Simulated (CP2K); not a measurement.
**C2H6GeSn (SMILES C=[C]1[GeH2][SnH2]1) at GFN0-xTB**

Aim: the energy difference between two shapes of C2H6GeSn at GFN0-xTB, from 2 runs. 

The results are computed with CP2K 2026.2.

3 further runs of the same task are left out: 2 that didn't finish, 1 set aside as unsound or not needed.

## 1. Starting point

The species is C2H6GeSn (10 atoms), meant as a singlet with charge 0. SMILES: `C=[C]1[GeH2][SnH2]1`. Geometry: a rough force-field guess.

Bond lengths: C1–C2 1.264 Å, C2–Ge3 1.977 Å, Ge3–Sn4 2.337 Å, C1–H5 1.112 Å, C1–H6 1.151 Å, Ge3–H7 1.530 Å, Ge3–H8 1.579 Å, Sn4–H9 1.819 Å, Sn4–H10 1.684 Å. Some angles: C1–C2–Ge3 146.4°, C2–Ge3–Sn4 64.9°, C2–C1–H5 124.0°, C2–C1–H6 121.3°, C2–Ge3–H7 113.7°, C2–Ge3–H8 112.3°, Sn4–Ge3–H7 116.5°, Sn4–Ge3–H8 112.5°, Ge3–Sn4–H9 115.4°, Ge3–Sn4–H10 119.7°.

## 2. A single-point energy at GFN0-xTB

Contents of run.inp:

```
&global
    project run
    run_type ENERGY
    print_level MEDIUM
&end global

&force_eval
    method QUICKSTEP
    &dft
        # Quickstep
        &qs
            method XTB
            eps_default 1.0E-10
            &xtb
                gfn_type 0
                check_atomic_charges F
            &end xtb
        &end qs
        &poisson
            periodic NONE
            poisson_solver ANALYTIC
        &end poisson
        # SCF settings
        &scf
            scf_guess ATOMIC
            eps_scf 1.0E-06
            max_scf 150
            added_mos 2
            &diagonalization
                algorithm STANDARD
            &end diagonalization
            &mixing
                method DIRECT_P_MIXING
                alpha 0.4
            &end mixing
            &smear ON
                method FERMI_DIRAC
                electronic_temperature [K] 300
            &end smear
        &end scf
        &print
            &moments
                periodic F
                reference COM
                max_moment 1
            &end moments
            &mo ON
                energies T
                occupation_numbers T
                ndigits 6
                &each
                    qs_scf 0
                &end each
                add_last NUMERIC
            &end mo
            &hirshfeld OFF
            &end hirshfeld
        &end print
    &end dft
    # structure
    &subsys
        # box in angstrom
        &cell
            abc 20.7 20.4 20.4
            periodic NONE
        &end cell
        &coord
            C     -1.510800     0.775100    -0.918600
            C     -0.535000     0.227900    -0.330700
            Ge     0.504200    -1.432100    -0.060300
            Sn     1.308200     0.436800     1.088900
            H     -2.190800     0.244500    -1.619900
            H     -1.764000     1.884900    -0.749500
            H     -0.225600    -2.485600     0.774800
            H      1.388400    -1.796700    -1.316900
            H      0.640800     0.670300     2.764500
            H      2.467700     1.423800     0.370600
        &end coord
        &topology
            &center_coordinates
            &end center_coordinates
        &end topology
    &end subsys
&end force_eval
```

Command:

```
$ OMP_NUM_THREADS=1 cp2k.psmp run.inp > run.out
```

What it wrote:

```text
CP2K| version string:                                       CP2K version 2026.2
[...]
 GLOBAL| Method name                                                        CP2K
[...]
 GLOBAL| Run type                                                         ENERGY
[...]
                             - Atoms:                                         10
[...]
                             - Spherical basis functions:                     38
[...]
 Number of electrons:                                                         22
[...]
  Fermi energy:                                                -0.30190816848915
[...]
 TB_DIPOLE| Moment [Debye]          1.93078619      -2.39412426       0.28066732
 TB_DIPOLE| Derivative [a.u.]       0.00000000       0.00000000       0.00000000
[...]
 ENERGY| Total FORCE_EVAL ( QS ) energy [hartree]            -11.907391366825644
[...]
```

Wall time 0.93 s (1 thread of Intel Xeon 6975P-C (Granite Rapids), shared host); peak memory 0.18 GiB.

## 3. The distorted shape, same level

Contents of job.inp:

```
&GLOBAL
  PROJECT job
  RUN_TYPE ENERGY
  PRINT_LEVEL MEDIUM
&END GLOBAL

&FORCE_EVAL
  METHOD QS
  &DFT
    ! Quickstep
    &QS
      METHOD XTB
      EPS_DEFAULT 1.0E-10
      &XTB
        GFN_TYPE 0
        CHECK_ATOMIC_CHARGES F
      &END XTB
    &END QS
    ! no periodic images
    &POISSON
      PERIODIC NONE
      POISSON_SOLVER ANALYTIC
    &END POISSON
    ! SCF settings
    &SCF
      SCF_GUESS ATOMIC
      EPS_SCF 1.0E-06
      MAX_SCF 150
      ADDED_MOS 2
      &DIAGONALIZATION
        ALGORITHM STANDARD
      &END DIAGONALIZATION
      &MIXING
        METHOD DIRECT_P_MIXING
        ALPHA 0.4
      &END MIXING
      &SMEAR ON
        METHOD FERMI_DIRAC
        ELECTRONIC_TEMPERATURE [K] 300
      &END SMEAR
    &END SCF
    &PRINT
      &MOMENTS
        PERIODIC F
        REFERENCE COM
        MAX_MOMENT 1
      &END MOMENTS
      &MO ON
        ENERGIES T
        OCCUPATION_NUMBERS T
        NDIGITS 6
        &EACH
          QS_SCF 0
        &END EACH
        ADD_LAST NUMERIC
      &END MO
      &HIRSHFELD OFF
      &END HIRSHFELD
    &END PRINT
  &END DFT
  ! structure
  &SUBSYS
    ! box in angstrom
    &CELL
      ABC 20.7 20.4 20.6
      PERIODIC NONE
    &END CELL
    &COORD
      C     -1.641645     0.862084    -0.927447
      C     -0.564849     0.176855    -0.396733
      Ge     0.466387    -1.439543    -0.074622
      Sn     1.439956     0.437044     0.942566
      H     -2.203499     0.354345    -1.621062
      H     -1.743086     2.005109    -0.764063
      H     -0.201489    -2.433703     0.833013
      H      1.315245    -1.837832    -1.089007
      H      0.657594     0.811694     2.967918
      H      2.453365     1.251169     0.414415
    &END COORD
    &TOPOLOGY
      &CENTER_COORDINATES
      &END CENTER_COORDINATES
    &END TOPOLOGY
  &END SUBSYS
&END FORCE_EVAL
```

Command:

```
$ OMP_NUM_THREADS=1 cp2k.psmp -i job.inp -o job.out
```

What it wrote:

```text
CP2K| version string:                                       CP2K version 2026.2
[...]
 GLOBAL| Method name                                                        CP2K
[...]
 GLOBAL| Run type                                                         ENERGY
[...]
                             - Atoms:                                         10
[...]
                             - Spherical basis functions:                     38
[...]
 Number of electrons:                                                         22
[...]
  Fermi energy:                                                -0.33356914411362
[...]
 TB_DIPOLE| Moment [Debye]          2.54960831      -2.68752178      -2.72126977
 TB_DIPOLE| Derivative [a.u.]       0.00000000       0.00000000       0.00000000
[...]
 ENERGY| Total FORCE_EVAL ( QS ) energy [hartree]            -11.831353250512871
[...]
```

Run time: 0.99 s. Hardware: 1 thread of Intel Xeon 6975P-C (Granite Rapids), shared host; peak memory 0.18 GiB.

## 4. Summary of results

At GFN0-xTB:

| quantity | value |
| --- | --- |
| first shape: total energy | -11.90739 Eh |
| first shape: dipole moment (from atomic charges alone) | 3.09 D |
| first shape: HOMO energy | -10.78 eV |
| first shape: LUMO energy | -7.32 eV |
| first shape: HOMO–LUMO gap | 3.46 eV |
| first shape: dispersion energy | -8.22 kJ/mol |
| distorted shape: total energy | -11.83135 Eh |
| distorted shape: dipole moment (from atomic charges alone) | 4.60 D |
| distorted shape: HOMO energy | -10.74 eV |
| distorted shape: LUMO energy | -8.18 eV |
| distorted shape: HOMO–LUMO gap | 2.56 eV |
| distorted shape: dispersion energy | -9.09 kJ/mol |
| energy change with the atoms displaced | 2.069 eV |

What this shows: With the atoms displaced the energy rises by 2.07 eV (200 kJ/mol). The first shape isn't relaxed at this level, so the change isn't measured from a minimum. The dipole (first shape) comes from point charges on the atoms alone, without atomic dipoles, so it is partial. The dipole (distorted shape) comes from point charges on the atoms alone, without atomic dipoles, so it is partial.
